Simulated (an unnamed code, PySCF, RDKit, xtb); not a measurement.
# CH2FOTe+: from the formula to a structure, part 2 of 2

Given the formula CH2FOTe+ (charge +1) and nothing else, which arrangement of the atoms is the most stable in the gas at 298.15 K, and what are its properties?

xtb, the unnamed code and PySCF; isolated molecules. The steps go on from the part before.

## 12. Density, orbitals and dipole (PBE0/def2-TZVPD)

The input, input.yaml:

```yaml
crystal:
  periodic: [false, false, false]
  atoms:
    - {symbol: C, position_ang: [0.377203, 0.599900, 0.211038]}
    - {symbol: F, position_ang: [1.196293, 1.275094, 0.941527]}
    - {symbol: O, position_ang: [-0.148892, 1.201849, -0.782317]}
    - {symbol: Te, position_ang: [-0.074949, -1.381575, 0.622249]}
    - {symbol: H, position_ang: [0.129830, 2.138913, -0.891495]}
    - {symbol: H, position_ang: [0.956789, -1.303468, 1.935822]}
basis:
  gaussian: {orbitals: def2-TZVPD}
magnetization: {spin_polarized: false, initial_magnetization: 0}
output: {forces: true, orbitals: {seedname: orbitals}}
hamiltonian: {xc: {name: PBE0}}
total_charge: 1
```

Command:

```sh
$ dft run input.yaml --threads 1 --pin off --max-ram 2610MiB --events-out events.jsonl --progress --plain --runs-dir runs
```

Output, shortened:

```text
Warning: RAYON_NUM_THREADS=1 ignored (pool sized by the plan → 1); use --threads N
Functional definition: PBE0
  name "PBE0"
[...]
1134 factors; their error is unknown
[...]
mean field -13115.11226661 eV, -481.9714860555 hartree, gradient 6.0e-5 eV, S^2 0.000000; 0 other end points of the search recorded, 0 dependent functions left out
[...]
reference -13115.11229855 eV, -481.9714872293 hartree; 24, 24 occupied and 170, 170 virtual orbitals, 1134 factors
Total energy: -13115.11229855 eV, -481.9714872293 hartree
Atom 0 at     0.377203     0.599900     0.211038 Å, force    -0.069560    -0.145834    -0.016542 eV/Å
Atom 1 at     1.196293     1.275094     0.941527 Å, force    -0.201984    -0.153151    -0.186265 eV/Å
Atom 2 at    -0.148892     1.201849    -0.782317 Å, force     0.198170     0.049375     0.234356 eV/Å
Atom 3 at    -0.074949    -1.381575     0.622249 Å, force     0.245953     0.499543     0.069884 eV/Å
Atom 4 at     0.129830     2.138913    -0.891495 Å, force    -0.041038    -0.247802     0.070919 eV/Å
Atom 5 at     0.956789    -1.303468     1.935822 Å, force    -0.131541    -0.002131    -0.172353 eV/Å
Dipole moment:     0.089725     0.584977    -0.178425 e Å
```

Run time: 18 s. Hardware: 1 thread of Intel Xeon at 2.50GHz (Skylake/Cascade Lake), shared host.

## 13. Frequencies after a tight-binding relaxation (GFN2-xTB)

The input, start.xyz:

```xyz
6
c701a
C      0.377203     0.599900     0.211038
F      1.196293     1.275094     0.941527
O     -0.148892     1.201849    -0.782317
Te    -0.074949    -1.381575     0.622249
H      0.129830     2.138913    -0.891495
H      0.956789    -1.303468     1.935822
```

Command:

```sh
$ xtb start.xyz --gfn 2 --ohess tight --chrg 1
```

Output, shortened:

```text
* xtb version 6.7.1
[...]
          :  # basis functions                  24          :
[...]
          :  # electrons                        24          :
[...]
          :  Hamiltonian                  GFN2-xTB          :
[...]
          :  net charge                          1          :
          :  unpaired electrons                  0          :
[...]
   *** convergence criteria satisfied after 14 iterations ***
[...]
   *** GEOMETRY OPTIMIZATION CONVERGED AFTER 10 ITERATIONS ***
[...]
   *** convergence criteria satisfied after 3 iterations ***
[...]
         ::                     SUMMARY                     ::
         :::::::::::::::::::::::::::::::::::::::::::::::::::::
         :: total energy             -14.541028036297 Eh    ::
         :: gradient norm              0.000085422285 Eh/a0 ::
         :: HOMO-LUMO gap              2.778951366489 eV    ::
         ::.................................................::
         :: SCC energy               -14.609848829675 Eh    ::
         :: -> isotropic ES            0.143613719147 Eh    ::
         :: -> anisotropic ES         -0.000484209878 Eh    ::
         :: -> anisotropic XC         -0.006177682639 Eh    ::
         :: -> dispersion             -0.002547464086 Eh    ::
         :: repulsion energy           0.068820793378 Eh    ::
         :: add. restraining           0.000000000000 Eh    ::
         :: total charge               1.000000000000 e     ::
         :::::::::::::::::::::::::::::::::::::::::::::::::::::
[...]
        12        2.0000           -0.6502498             -17.6942 (HOMO)
        13                         -0.5481245             -14.9152 (LUMO)
[...]
     #   Z          covCN         q      C6AA      α(0)
     1   6 C        2.547     0.347    21.175     7.521
     2   9 F        0.808    -0.057     9.860     3.709
     3   8 O        1.680    -0.167    16.833     5.539
     4  52 Te       1.905     0.204   405.548    37.221
     5   1 H        0.802     0.427     0.438     1.040
     6   1 H        0.954     0.247     0.889     1.473
[...]
          | TOTAL ENERGY              -14.541028036323 Eh   |
          | TOTAL ENTHALPY            -14.507546655117 Eh   |
          | TOTAL FREE ENERGY         -14.542931738698 Eh   |
          | GRADIENT NORM               0.000085737720 Eh/α |
[...]
```

## 14. Electronic excitations (TD-PBE0/def2-SVPD)

An in-house driver calls PySCF's response routines at TD-PBE0/def2-SVPD; it has no typed input.

Output:

```text
coarse grid: 28632 points
cycle   1  E = -479.9352284037  dE = -2.557e+01  |g| = 2.827e+00  |ddm| = 1.086e+01
cycle   2  E = -475.9407295353  dE =  3.994e+00  |g| = 3.874e+00  |ddm| = 1.183e+01
cycle   3  E = -481.1804125351  dE = -5.240e+00  |g| = 1.301e+00  |ddm| = 7.361e+00
cycle   4  E = -481.6835403804  dE = -5.031e-01  |g| = 3.580e-01  |ddm| = 1.892e+00
cycle   5  E = -481.7155733589  dE = -3.203e-02  |g| = 8.689e-02  |ddm| = 5.452e-01
cycle   6  E = -481.7174986555  dE = -1.925e-03  |g| = 3.922e-02  |ddm| = 1.416e-01
cycle   7  E = -481.7177686681  dE = -2.700e-04  |g| = 1.511e-02  |ddm| = 3.884e-02
cycle   8  E = -481.7178097074  dE = -4.104e-05  |g| = 4.131e-03  |ddm| = 1.600e-02
cycle   9  E = -481.7178149990  dE = -5.292e-06  |g| = 1.514e-03  |ddm| = 5.315e-03
final grid: 58808 points
cycle  10  E = -481.7178104614  dE =  6.428e-07  |g| = 2.430e-03  |ddm| = 4.330e-03
cycle  11  E = -481.7178084028  dE =  2.059e-06  |g| = 3.991e-03  |ddm| = 5.795e-03
cycle  12  E = -481.7178116075  dE = -3.205e-06  |g| = 2.541e-04  |ddm| = 3.803e-03
cycle  13  E = -481.7178116232  dE = -1.575e-08  |g| = 2.253e-05  |ddm| = 2.577e-04
cycle  14  E = -481.7178116234  dE = -1.539e-10  |g| = 1.379e-05  |ddm| = 6.292e-05
converged SCF energy = -481.7178116234

Static polarisability (au): isotropic 52.101, principal 37.495 46.424 72.384

Singlet excitations
state   eV       nm        f      main configurations
  1   4.4256    280.2   0.00013   H->L+1 1.00
  2   4.4721    277.2   0.16937   H->L 0.95
  3   6.2006    200.0   0.00497   H-1->L 0.68, H->L+2 0.31
  4   6.2522    198.3   0.00004   H->L+2 0.68, H-1->L 0.31
  5   7.5974    163.2   0.00466   H-2->L 0.82, H->L+3 0.09
  6   7.6977    161.1   0.09631   H-1->L+1 0.86
  7   7.7410    160.2   0.00094   H->L+3 0.76, H->L+4 0.20
  8   7.9456    156.0   0.11638   H->L+4 0.67, H->L+3 0.14, H-2->L 0.13

Triplet excitations (Tamm-Dancoff, eV): 2.7202 3.8012 5.5301
```

The roots found:

```csv
excited state,energy (eV),strength
1,4.426,0.0001
2,4.472,0.1694
3,6.201,0.0050
4,6.252,0.0000
5,7.597,0.0047
6,7.698,0.0963
7,7.741,0.0009
8,7.946,0.1164
```

## 15. One electron fewer at the same geometry (PBE0/def2-TZVPD)

input.yaml: that of step 12 with these lines changed.

```diff
@@ -11,5 +11,4 @@
   gaussian: {orbitals: def2-TZVPD}
-magnetization: {spin_polarized: false, initial_magnetization: 0}
-output: {forces: true, orbitals: {seedname: orbitals}}
+total_charge: 2
+magnetization: {spin_polarized: true, initial_magnetization: 1}
 hamiltonian: {xc: {name: PBE0}}
-total_charge: 1
```

Command:

```sh
$ dft run input.yaml --threads 1 --pin off --max-ram 2610MiB --events-out events.jsonl --progress --plain --runs-dir runs
```

Output:

```text
Warning: RAYON_NUM_THREADS=1 ignored (pool sized by the plan → 1); use --threads N
[... 2 set-up lines as earlier in the session ...]
  parameter a = 0.25
  parameter kappa = 0.804
  parameter beta = 0.06672455060314922
  exchange = (1 - a)*pbe_x(kappa = kappa, mu = beta*pi^2/3) + a*exact_x
  correlation = pbe_c(beta = beta)
1134 factors; their error is unknown
mean field evaluation 1: about -13042.3410 eV, gradient 1.0e2 eV
mean field evaluation 2: about -11994.2430 eV, gradient 3.3e2 eV
mean field evaluation 4: about -13091.5791 eV, gradient 5.2e1 eV
mean field evaluation 8: about -13099.8090 eV, gradient 7.7e-1 eV
mean field evaluation 16: about -13099.9830 eV, gradient 4.8e-3 eV
mean field -13099.98298979 eV, -481.4154953872 hartree, gradient 8.6e-5 eV, S^2 0.754565; 0 other end points of the search recorded, 0 dependent functions left out
reference -13099.98302123 eV, -481.4154965429 hartree; 24, 23 occupied and 170, 171 virtual orbitals, 1134 factors
Total energy: -13099.98302123 eV, -481.4154965429 hartree
```

It took 28 s on 1 thread of Intel Xeon at 2.50GHz (Skylake/Cascade Lake), shared host; peak memory 0.51 GiB.

Difference from the parent: 15.13 eV.

## 16. One electron more at the same geometry (PBE0/def2-TZVPD)

input.yaml: that of step 15 with these lines changed.

```diff
@@ -10,5 +10,10 @@
 basis:
-  gaussian: {orbitals: def2-TZVPD}
-total_charge: 2
-magnetization: {spin_polarized: true, initial_magnetization: 1}
-hamiltonian: {xc: {name: PBE0}}
+  gaussian:
+    orbitals: def2-TZVPD
+magnetization:
+  spin_polarized: true
+  initial_magnetization: 1
+hamiltonian:
+  xc: {name: PBE0}
+scf:
+  lower_state_search: off
```

Command:

```sh
$ dft run input.yaml --threads 1 --pin off --max-ram 2610MiB --events-out events.jsonl --progress --plain --runs-dir runs
```

Output, shortened:

```text
Warning: RAYON_NUM_THREADS=1 ignored (pool sized by the plan → 1); use --threads N
[... 2 set-up lines as earlier in the session ...]
[...]
1134 factors; their error is unknown
[...]
mean field -13120.97908744 eV, -482.1870877445 hartree, gradient 4.3e-6 eV, S^2 0.757886; 0 other end points of the search recorded, 0 dependent functions left out
reference -13120.97913241 eV, -482.1870893971 hartree; 25, 24 occupied and 169, 170 virtual orbitals, 1134 factors
Total energy: -13120.97913241 eV, -482.1870893971 hartree
Checks for a lower state left out: stability, starts, cluster_reference, orbital_swaps, neighbouring_geometries, increment
```

Run time: 23 s. Hardware: 1 thread of Intel Xeon at 2.50GHz (Skylake/Cascade Lake), shared host.

Parent less the species with the added electron: 5.87 eV.

## 17. The triplet at the same geometry (PBE0/def2-TZVPD)

input.yaml: that of step 16 with these lines changed.

```diff
@@ -10,10 +10,5 @@
 basis:
-  gaussian:
-    orbitals: def2-TZVPD
-magnetization:
-  spin_polarized: true
-  initial_magnetization: 1
-hamiltonian:
-  xc: {name: PBE0}
-scf:
-  lower_state_search: off
+  gaussian: {orbitals: def2-TZVPD}
+total_charge: 1
+magnetization: {spin_polarized: true, initial_magnetization: 2}
+hamiltonian: {xc: pbe0}
```

Command:

```sh
$ dft run input.yaml --threads 1 --pin off --max-ram 2610MiB --events-out events.jsonl --progress --plain --runs-dir runs
```

Output, shortened:

```text
Warning: RAYON_NUM_THREADS=1 ignored (pool sized by the plan → 1); use --threads N
[... 7 set-up lines as earlier in the session ...]
1134 factors; their error is unknown
mean field evaluation 1: about -13099.1096 eV, gradient 5.9e1 eV
mean field evaluation 2: about -12995.2557 eV, gradient 1.4e2 eV
mean field evaluation 4: about -13111.6040 eV, gradient 1.1e1 eV
mean field evaluation 8: about -13111.9433 eV, gradient 2.2e-1 eV
mean field evaluation 16: about -13112.1179 eV, gradient 3.7e-3 eV
mean field evaluation 32: about -13112.0879 eV, gradient 1.9e0 eV
mean field -13112.11794404 eV, -481.8614467307 hartree, gradient 2.3e-5 eV, S^2 2.009534; 2 other end points of the search recorded, 0 dependent functions left out
reference -13112.11797987 eV, -481.8614480474 hartree; 25, 23 occupied and 169, 171 virtual orbitals, 1134 factors
Total energy: -13112.11797987 eV, -481.8614480474 hartree
```

It took 50 s on 1 thread of Intel Xeon at 2.50GHz (Skylake/Cascade Lake), shared host; peak memory 0.51 GiB.

It lies 2.99 eV above the singlet.

## 18. Stability of the closed-shell solution (PBE0/def2-SVP)

The input, job.py:

```python
# OC(F)=[TeH+]
from pyscf import gto, dft

mol = gto.Mole()
mol.atom = [
    ('C', (0.377203, 0.599900, 0.211038)),
    ('F', (1.196293, 1.275094, 0.941527)),
    ('O', (-0.148892, 1.201849, -0.782317)),
    ('Te', (-0.074949, -1.381575, 0.622249)),
    ('H', (0.129830, 2.138913, -0.891495)),
    ('H', (0.956789, -1.303468, 1.935822)),
]
mol.basis = 'def2-svp'
mol.ecp = {'Te': 'def2-svp'}
mol.verbose = 3
mol.charge = 1
mol.max_memory = 1860
mol.build()

myscf = dft.RKS(mol, xc='pbe0')
myscf = myscf.density_fit(auxbasis='def2-universal-jkfit')
myscf.max_cycle = 100
myscf.grids.level = 3
myscf.kernel()
if not myscf.converged:
    myscf = myscf.newton().run(myscf.mo_coeff, myscf.mo_occ)

etot = myscf.e_tot
print('Final energy', etot)
mo_i, mo_e, stable_i, stable_e = myscf.stability(internal=True, external=True, return_status=True)
print('stable: internal', stable_i, 'external', stable_e)
```

Command:

```sh
$ OMP_NUM_THREADS=1 python job.py
```

Output:

```text
converged SCF energy = -481.702234144267
Final energy -481.702234144267
<class 'pyscf.df.df_jk.DFRKS'> wavefunction is stable in the internal stability analysis
<class 'pyscf.df.df_jk.DFRKS'> wavefunction is stable in the real -> complex stability analysis
<class 'pyscf.df.df_jk.DFRKS'> wavefunction is stable in the RHF/RKS -> UHF/UKS stability analysis
stable: internal True external True
```

## 19. Outcome

This closing draws on all 2 parts.

| quantity | value |
| --- | --- |
| lowest structure found | [OH][C]([F])[TeH] ‡, singlet, Cs |
| next finalist | [H]/[O+]=C\[Te]F, singlet, 5.4 kcal/mol higher in G |
| share at equilibrium, among the finalists | 100.0 % |
| funnel | 46 starts, 37 minima at GFN2-xTB, 19 screening runs, 6 relaxed, 3 ranked |
| harmonic wavenumbers, lowest and highest (B3LYP-D3(BJ)/def2-SVP) | 265 and 3617 cm⁻¹ |
| rotational constants, same geometry | 0.3702, 0.07, 0.05887 cm⁻¹ |
| HOMO energy (PBE0/def2-TZVPD) | -12.89 eV |
| LUMO energy (PBE0/def2-TZVPD) | -7.86 eV |
| HOMO–LUMO gap (PBE0/def2-TZVPD) | 5.02 eV |
| lowest excitation (TD-PBE0/def2-SVPD) | 4.43 eV (f = 0.000) |
| strongest of the states computed, same level | 4.47 eV (f = 0.169) |
| lowest triplet excitation, same level, Tamm-Dancoff | 2.72 eV |
| vertical ionisation energy | 15.13 eV |
| vertical recombination energy (electron added) | 5.87 eV |
| vertical triplet less singlet | +2.99 eV |

What this shows: `[OH][C]([F])[TeH]` ‡ comes out lowest. The margin of 5.4 kcal/mol over the next finalist is beyond the usual error of the last level; it says nothing of structures that weren't ranked. GFN2-xTB, HF/STO-3G, r2SCAN-D4/def2-SVP, B3LYP-D3(BJ)/def2-SVP, HF/def2-TZVP and MP2/def2-TZVP already put its bonding pattern lowest among the structures in one piece. A large T1 diagnostic among the finalists warns that one reference determinant may not suffice. It concerns: the finalist [H]/[O+]=C\[Te]F (singlet). Spin-orbit coupling, which matters for elements this heavy, is left out. The search is not exhaustive (a finite list of starts, one conformer a finalist), so a lower isomer can't be ruled out. Patterns outside the rules of the enumeration were met only by chance.

‡ marks the bonded skeleton alone, with all bonds drawn single: no Lewis structure was assigned that passes a check against the bond lengths.
